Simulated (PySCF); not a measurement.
# F2H12N4Zn: the cost of one run

Computed with PySCF 2.14.0; each step states its level. No surroundings beyond the atoms listed, unless a continuum is named. Atoms count from 0, parts from 1.

## 1. Starting point

19 atoms, charge 0, multiplicity 1; geometry: GFN2-xTB, MD frame. Parts: 1 = atoms 0–2, `[F][Zn][F]`, charge 0; 2 = atoms 3–6, `N`, charge 0; 3 = atoms 7–10, `N`, charge 0; 4 = atoms 11–14, `N`, charge 0; 5 = atoms 15–18, `N`, charge 0.

## 2. NMR shieldings: 250 fs

What the job is given:

```
{"job": {"kind": "nmr", "xc": "PBE0", "basis": "pcSseg-1", "pop": false}, "charge": 0, "multiplicity": 1, "parts": [{"atoms": "0-2", "charge": 0, "multiplicity": 1}, {"atoms": "3-6", "charge": 0, "multiplicity": 1}, {"atoms": "7-10", "charge": 0, "multiplicity": 1}, {"atoms": "11-14", "charge": 0, "multiplicity": 1}, {"atoms": "15-18", "charge": 0, "multiplicity": 1}]}
F     -0.238601     1.067252     0.753194
Zn     0.227241     0.007511    -0.468532
F     -0.494500    -1.494724    -0.603257
N      2.279728    -0.194610    -0.106663
H      2.996366    -0.268486    -0.851821
H      2.376498     0.710244     0.353532
H      2.479379    -0.970881     0.525146
N     -0.431058     1.087179    -2.011600
H      0.182713     1.761255    -2.435185
H     -0.752801     0.529937    -2.780541
H     -1.243943     1.511582    -1.553204
N     -2.943257     0.268917    -0.208900
H     -2.239546     0.917754    -0.013666
H     -3.412343     0.092737     0.651833
H     -2.570895    -0.642217    -0.598029
N      1.045167    -1.343014     2.452727
H      0.535592    -1.855626     1.770471
H      0.612078    -1.658844     3.327088
H      0.694695    -0.405325     2.292666
```

Method: GIAO PBE0/pcSseg-1 NMR shielding, non-relativistic, gas phase.

Command:

```bash
$ OMP_NUM_THREADS=1 python cluster_run.py task.json out
```

One launch serves the whole session: the jobs run in the order shown.

**Question.** How long does this first job take on 1 thread of Arm Neoverse N1, shared host, and how much memory does it need?

About 62 s, with a peak of 0.86 GiB.
